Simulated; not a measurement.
**r2SCAN/6-31G(d) (spherical functions) run of C5H10O2 (SMILES OCC1CCCO1)**

Aim: the vertical ionisation energy of C5H10O2 at r2SCAN/6-31G* (spherical functions), from 2 runs. 

The calculation is run with an electronic-structure code.

26 further runs of the same task are left out: 26 set aside as unsound or not needed. Runs told in other sessions of the task aren't counted.

## Step 1: The system as given

C5H10O2 has 17 atoms, charge 0, and is taken as a singlet. As SMILES, `OCC1CCCO1`. The coordinates come from a PBE0-D4/def2-TZVP relaxation. This is one conformer, not always the lowest.

Some bond lengths: O1–C2 1.404 Å, C2–C3 1.513 Å, C3–C4 1.530 Å, C4–C5 1.526 Å, C5–C6 1.516 Å, C3–O7 1.432 Å, C6–O7 1.416 Å, O1–H8 0.964 Å, C2–H9 1.102 Å, C2–H10 1.094 Å, C3–H11 1.096 Å, C4–H12 1.090 Å, C4–H13 1.095 Å, C5–H14 1.093 Å, C5–H15 1.091 Å, C6–H16 1.100 Å. Some angles: O1–C2–C3 111.8°, C2–C3–C4 113.7°, C2–C3–O7 108.7°, C4–C3–O7 106.7°, C3–C4–C5 103.4°, C4–C5–C6 101.4°, C5–C6–O7 104.8°, C3–O7–C6 109.2°, O1–C2–H9 111.2°, O1–C2–H10 107.3°.

## Step 2: The energy at r2SCAN/6-31G(d) (spherical functions)

File input.yaml:

```yaml
basis:
  gaussian:
    orbitals: 6-31G_st_-spherical.json
crystal:
  periodic: [false, false, false]
  atoms:
    - {symbol: O, position_ang: [0.704900, -2.363000, -1.453010]}
    - {symbol: C, position_ang: [0.453880, -0.982620, -1.511010]}
    - {symbol: C, position_ang: [0.717000, -0.308280, -0.182680]}
    - {symbol: C, position_ang: [0.365580, 1.180760, -0.169650]}
    - {symbol: C, position_ang: [-0.410440, 1.348580, 1.133320]}
    - {symbol: C, position_ang: [-1.072710, -0.009070, 1.264510]}
    - {symbol: O, position_ang: [-0.096710, -0.932210, 0.817090]}
    - {symbol: H, position_ang: [0.250880, -2.685590, -0.666750]}
    - {symbol: H, position_ang: [-0.586240, -0.778760, -1.811590]}
    - {symbol: H, position_ang: [1.110450, -0.564170, -2.279630]}
    - {symbol: H, position_ang: [1.758900, -0.487150, 0.105240]}
    - {symbol: H, position_ang: [1.250700, 1.814510, -0.227030]}
    - {symbol: H, position_ang: [-0.273100, 1.423140, -1.025300]}
    - {symbol: H, position_ang: [0.272610, 1.511320, 1.970850]}
    - {symbol: H, position_ang: [-1.124340, 2.173280, 1.106940]}
    - {symbol: H, position_ang: [-1.977110, -0.064640, 0.641220]}
    - {symbol: H, position_ang: [-1.344280, -0.276100, 2.287480]}
hamiltonian:
  xc: r2scan
accuracy: high
output: {orbitals: {seedname: orbitals}}
```

The basis set 6-31G* is read from a file made from the Basis Set Exchange's data (not shown).

On the command line:

```console
$ dft run input.yaml --threads 1 --pin off --max-ram 3480MiB --events-out events.jsonl --progress --plain --runs-dir runs
```

The program printed:

```text
Warning: RAYON_NUM_THREADS=1 ignored (pool sized by the plan → 1); use --threads N
Functional definition: r2SCAN
  name "r2SCAN"
  parameter k0 = 0.174
  parameter k1 = 0.065
  parameter a1 = 4.9479
  exchange = r2scan_x(k0 = k0, k1 = k1, a1 = a1)
  correlation = r2scan_c
3037 factors; integrals over basis functions are off by at most 5.6e-9 eV
mean field evaluation 1: about -9427.2281 eV, gradient 6.3e1 eV
mean field evaluation 2: about -9421.3052 eV, gradient 8.3e1 eV
mean field evaluation 4: about -9436.0406 eV, gradient 4.3e0 eV
mean field evaluation 8: about -9436.0587 eV, gradient 3.8e-1 eV
mean field evaluation 16: about -9436.0590 eV, gradient 1.1e-4 eV
mean field -9436.05897793 eV, -346.7687714483 hartree, gradient 1.8e-8 eV, S^2 0.000000; 0 other end points of the search recorded, 0 dependent functions left out
reference -9436.05897854 eV, -346.7687714708 hartree; 28, 28 occupied and 90, 90 virtual orbitals, 3037 factors
Total energy: -9436.05897854 eV, -346.7687714708 hartree
```

It took 39 s on 1 thread of Arm Neoverse V1, shared host; peak memory 0.52 GiB.

## Step 3: The doublet cation, same level

File run.yaml:

```yaml
crystal:
  periodic: [false, false, false]
  atoms:
    - {symbol: O, position_ang: [0.704900, -2.363000, -1.453010]}
    - {symbol: C, position_ang: [0.453880, -0.982620, -1.511010]}
    - {symbol: C, position_ang: [0.717000, -0.308280, -0.182680]}
    - {symbol: C, position_ang: [0.365580, 1.180760, -0.169650]}
    - {symbol: C, position_ang: [-0.410440, 1.348580, 1.133320]}
    - {symbol: C, position_ang: [-1.072710, -0.009070, 1.264510]}
    - {symbol: O, position_ang: [-0.096710, -0.932210, 0.817090]}
    - {symbol: H, position_ang: [0.250880, -2.685590, -0.666750]}
    - {symbol: H, position_ang: [-0.586240, -0.778760, -1.811590]}
    - {symbol: H, position_ang: [1.110450, -0.564170, -2.279630]}
    - {symbol: H, position_ang: [1.758900, -0.487150, 0.105240]}
    - {symbol: H, position_ang: [1.250700, 1.814510, -0.227030]}
    - {symbol: H, position_ang: [-0.273100, 1.423140, -1.025300]}
    - {symbol: H, position_ang: [0.272610, 1.511320, 1.970850]}
    - {symbol: H, position_ang: [-1.124340, 2.173280, 1.106940]}
    - {symbol: H, position_ang: [-1.977110, -0.064640, 0.641220]}
    - {symbol: H, position_ang: [-1.344280, -0.276100, 2.287480]}
basis:
  gaussian: {orbitals: 6-31G_st_-spherical.json}
total_charge: 1
magnetization: {spin_polarized: true, initial_magnetization: 1}
hamiltonian: {xc: r2scan}
accuracy: high
output: {orbitals: {seedname: orbitals}}
```

The basis set 6-31G* is read from a file made from the Basis Set Exchange's data (not shown).

On the command line:

```console
$ dft run run.yaml --threads 1 --pin off --max-ram 3480MiB --events-out events.jsonl --progress --plain --runs-dir runs
```

The program printed:

```text
Warning: RAYON_NUM_THREADS=1 ignored (pool sized by the plan → 1); use --threads N
[... 7 set-up lines as earlier in the session ...]
3036 factors; integrals over basis functions are off by at most 5.6e-9 eV
mean field evaluation 1: about -9414.9284 eV, gradient 5.2e1 eV
mean field evaluation 2: about -9406.8014 eV, gradient 6.7e1 eV
mean field evaluation 4: about -9426.0823 eV, gradient 1.6e1 eV
mean field evaluation 8: about -9427.3481 eV, gradient 5.3e-1 eV
mean field evaluation 16: about -9427.3330 eV, gradient 4.0e-3 eV
mean field evaluation 32: about -9427.3330 eV, gradient 6.3e-8 eV
mean field -9427.33304936 eV, -346.4480994882 hartree, gradient 6.3e-8 eV, S^2 0.753093; 3 other end points of the search recorded, 0 dependent functions left out
reference -9427.33305064 eV, -346.4480995353 hartree; 28, 27 occupied and 90, 91 virtual orbitals, 3036 factors
Total energy: -9427.33305064 eV, -346.4480995353 hartree
```

Wall time 2.4 min (1 thread of Arm Neoverse V1, shared host); peak memory 0.79 GiB.

## Step 4: Summary of results

At r2SCAN/6-31G* (spherical functions):

| quantity | value |
| --- | --- |
| singlet C5H10O2: total energy | -346.76877 Eh |
| singlet C5H10O2: HOMO energy | -5.66 eV |
| singlet C5H10O2: LUMO energy | 2.00 eV |
| singlet C5H10O2: HOMO–LUMO gap | 7.66 eV |
| doublet cation: total energy | -346.44810 Eh |
| doublet cation: HOMO energy (highest over α and β) | -12.43 eV |
| doublet cation: LUMO energy (lowest over α and β) | -11.75 eV |
| doublet cation: ⟨S²⟩ | 0.753 |
| vertical ionisation energy (to the doublet cation) | 8.726 eV |

In words: The vertical ionisation energy comes to 8.73 eV (842 kJ/mol). −ε(HOMO) before ionisation, 5.66 eV, is 3.06 eV below this ionisation energy.
